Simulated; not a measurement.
# Ba2AlO: from a guess to a relaxed structure, part 3 of 3

The task: take a trial cell of Ba2AlO to zero force and stress.

DFT PBE, scalar-relativistic, plane waves, PAW. The steps go on from the part before.

**6. Relaxation on the finer mesh**

The end of the coarse run is made exact in the group found at a tolerance of 0.06 Å and reduced to its primitive cell.

The input, input.yaml:

```yaml
crystal:
  lattice:
    - [4.4302678695, 0.0, 0.0]
    - [0.0, 4.4302678695, 0.0]
    - [0.0, 0.0, 6.4596027862]
  atoms:
    - { symbol: Ba, position: [0.5, 0.5, 0.5] }
    - { symbol: Ba, position: [0.0, 0.0, 0.0] }
    - { symbol: Al, position: [0.5, 0.5, 0.0] }
    - { symbol: O, position: [0.0, 0.0, 0.5] }
basis:
  ecutwfc: 420
kpoints:
  mp_grid: { grid: [10, 10, 8] }
hamiltonian:
  xc: pbe
scf:
  occupations: { method: gaussian, width: 0.1 }
output:
  forces: true
  stress: true
  eigenvalues: true
  write_density: true
  write_potential: true
  elf: true
  volumetric_format: npy
relax:
  adjacent_minimum: "off"
  f_tol: 0.01
  max_steps: 80
  cell: { stress_tol: 0.05 }
```

On the command line:

```console
dft run input.yaml --threads 1 --pin off --max-ram 2560MiB --backend cpu --events-out ev --progress --plain --runs-dir out
```

The program printed, shortened:

```text
Warning: RAYON_NUM_THREADS=1 ignored (pool sized by the plan → 1); use --threads N
[...]
Pseudopotentials: kind: paw
Pseudopotential: Ba, paw, valence charge 10, recommended cutoff 420 eV (normal), Ba.paw
Pseudopotential: Al, paw, valence charge 3, recommended cutoff 420 eV (normal), Al.paw
Pseudopotential: O, paw, valence charge 6, recommended cutoff 420 eV (normal), O.paw
Functional definition: PBE
[...]
Crystal: 4 atoms, lattice volume = 126.784 Å³
[...]
  cell:  # Å, volume = 126.7921 Å³
    - [4.428053919075328, 4.2460837103122855e-35, 0.0]
    - [4.2460837103122855e-35, 4.428053919075328, 0.0]
    - [0.0, 0.0, 6.466459247151098]
  atoms:
    - { symbol: Ba, position: [0.49999999999999994, 0.49999999999999994, 0.5] }
    - { symbol: Ba, position: [-2.9717247618021535e-37, 1.0613302720721976e-38, 0.0] }
    - { symbol: Al, position: [0.49999999999999994, 0.49999999999999994, 0.0] }
    - { symbol: O, position: [-8.490642176577581e-38, 1.0613302720721976e-38, 0.5] }
```

Run time: 1.8 min. Hardware: 1 thread of Intel Xeon at 2.50GHz (Skylake/Cascade Lake), shared host; peak memory 0.55 GiB.

Step by step:

```
step  E - E(step 1) (eV/cell)  largest force component (eV/Å)  pressure (GPa)  volume (Å³)
   1                   0.0000                          0.0000            0.00       126.78
   2                  -0.0001                          0.0000            0.00       126.79
   3                  -0.0001                          0.0000            0.00       126.79
```

Step 1 is the start. Step 3 repeats the geometry before it on a plane-wave basis chosen anew for that cell, so its energy need not be comparable with the rows above.

|  | before | after | change |
| --- | --- | --- | --- |
| a (Å) | 4.430 | 4.428 | 0.0 % |
| b (Å) | 4.430 | 4.428 | 0.0 % |
| c (Å) | 6.460 | 6.466 | +0.1 % |
| volume (Å³/atom) | 31.70 | 31.70 | 0.0 % |
| shortest distance (Å) | 3.133 | 3.131 | 0.0 % |
| space group (0.01 Å) | P4/mmm | P4/mmm | same |

The run keeps the 16 symmetry operations of the start, so it could not have lowered the symmetry.

Density in a lattice plane of the grid's cell (edges 4.43 and 6.47 Å, at 0.000 of the third edge), which holds Ba and O.

Ten even steps from '0' (0.02 e/Å³) to '9' (7.34 e/Å³):
```
0111000000000111
1110000000000011
1000000000000000
0000000000000000
0000000000000000
0000000000000000
0000000000000000
2100000000000001
7520000000000025
9730000000000037
7520000000000025
2100000000000001
0000000000000000
0000000000000000
0000000000000000
0000000000000000
1000000000000000
1110000000000011
0111000000000111
0011000000000110
```
Columns run along the first of these edges and rows up along the second, over one cell in 16 and 20 even steps from the bottom left corner. Atoms in the plane (fractional): Ba at (1.00, 0.00), O at (1.00, 0.50).

ELF in the same plane.

Values, 12 rows by 8 columns:
```
0.58 0.85 0.56 0.10 0.18 0.10 0.56 0.85
0.81 0.65 0.15 0.07 0.15 0.07 0.15 0.65
0.08 0.06 0.04 0.05 0.08 0.05 0.04 0.06
0.56 0.46 0.22 0.06 0.03 0.06 0.22 0.46
0.80 0.79 0.50 0.10 0.02 0.10 0.50 0.79
0.31 0.82 0.59 0.12 0.03 0.12 0.59 0.82
0.80 0.79 0.50 0.10 0.02 0.10 0.50 0.79
0.56 0.46 0.22 0.06 0.03 0.06 0.22 0.46
0.08 0.06 0.04 0.05 0.08 0.05 0.04 0.06
0.81 0.65 0.15 0.07 0.15 0.07 0.15 0.65
0.58 0.85 0.56 0.10 0.18 0.10 0.56 0.85
0.04 0.59 0.71 0.13 0.21 0.13 0.71 0.59
```
Columns run along the first of these edges and rows up along the second, over one cell in 8 and 12 even steps from the bottom left corner. Atoms in the plane (fractional): Ba at (1.00, 0.00), O at (1.00, 0.50).

Both are smooth fields of the valence electrons: close to the nuclei they are not physical.

The highest ELF values outside the cores: 0.85 in the shell around Al, 1.0 Å from Al; 0.83 in the shell around O, 0.6 Å from O; 0.80 beside Al, off the lines to its neighbours, 1.1 Å from Al.

**7. Changing settings: occupations.method fermi_dirac, occupations.width 0.01**

input.yaml, as its differences from that of step 6:

```diff
@@ -17,11 +17,7 @@
 scf:
-  occupations: { method: gaussian, width: 0.1 }
+  occupations: { method: fermi_dirac, width: 0.01 }
 output:
   forces: true
+  eigenvalues: true
   stress: true
-  eigenvalues: true
-  write_density: true
-  write_potential: true
-  elf: true
-  volumetric_format: npy
 relax:
```

On the command line:

```console
dft run input.yaml --threads 1 --pin off --max-ram 2560MiB --backend cpu --events-out ev --progress --plain --runs-dir out
```

The program printed, shortened:

```text
Warning: RAYON_NUM_THREADS=1 ignored (pool sized by the plan → 1); use --threads N
[...]
Pseudopotentials: kind: paw
Pseudopotential: Ba, paw, valence charge 10, recommended cutoff 420 eV (normal), Ba.paw
Pseudopotential: Al, paw, valence charge 3, recommended cutoff 420 eV (normal), Al.paw
Pseudopotential: O, paw, valence charge 6, recommended cutoff 420 eV (normal), O.paw
Functional definition: PBE
[...]
Crystal: 4 atoms, lattice volume = 126.784 Å³
[...]
--- Relaxed structure (1 steps of the walk, 1 accepted, 1 SCFs on fresh bases) ---
  F+E_penalty+E_count = -13003.87048815 eV   max|allowed force component| = 5.916e-30 eV/Å   (the final SCF, on the basis selected at the relaxed cell)
  cell:  # Å, volume = 126.7844 Å³
    - [4.4302678695, 0.0, 0.0]
    - [0.0, 4.4302678695, 0.0]
    - [0.0, 0.0, 6.4596027862]
  atoms:
    - { symbol: Ba, position: [0.5, 0.5, 0.5] }
    - { symbol: Ba, position: [0.0, 0.0, 0.0] }
    - { symbol: Al, position: [0.5, 0.5, 0.0] }
    - { symbol: O, position: [0.0, 0.0, 0.5] }
```

It took 68 s on 1 thread of Intel Xeon at 2.50GHz (Skylake/Cascade Lake), shared host; peak memory 0.55 GiB.

```csv
run,ending,energy change,pressure (GPa),gap (eV),force (eV/Å),cycles,time
step 6,converged,0,0.0,0.00,0.00,-,1.8 min
variant,converged,-0.1 meV/atom (σ→0),0.0,0.00,0.00,14,68 s
```

Changing the smearing hardly moves the energy: -0.1 meV/atom.

**8. What came out**

The summary covers parts 1 to 3. Changes of volume or cell count from the first structure of part 1.

| quantity | value |
| --- | --- |
| symmetry at the end (tolerance 0.05 Å) | space group P4/mmm (No. 123) |
| conventional cell | a = 4.428 Å, b = 4.428 Å, c = 6.466 Å, α = 90.00°, β = 90.00°, γ = 90.00° |
| volume | 31.70 Å³/atom |
| energy over the elements (uncorrected; H, N, O, F and Cl as molecules) | -0.58 eV/atom |
| gap on the mesh | none (metal) |

**Reading.** The space group P4/mmm (No. 123) is kept, and the volume per atom grows by 10.0 % from the first guess. It lies below the elements, which doesn't yet make it stable: competing phases were not computed in this session. No finished test with a distortion of lower symmetry is shown, so the end may be a saddle point. Some metallic runs here have no spin polarisation while others do; where cell and settings agree, the difference is what magnetism gains. Other magnetic orders were not searched.
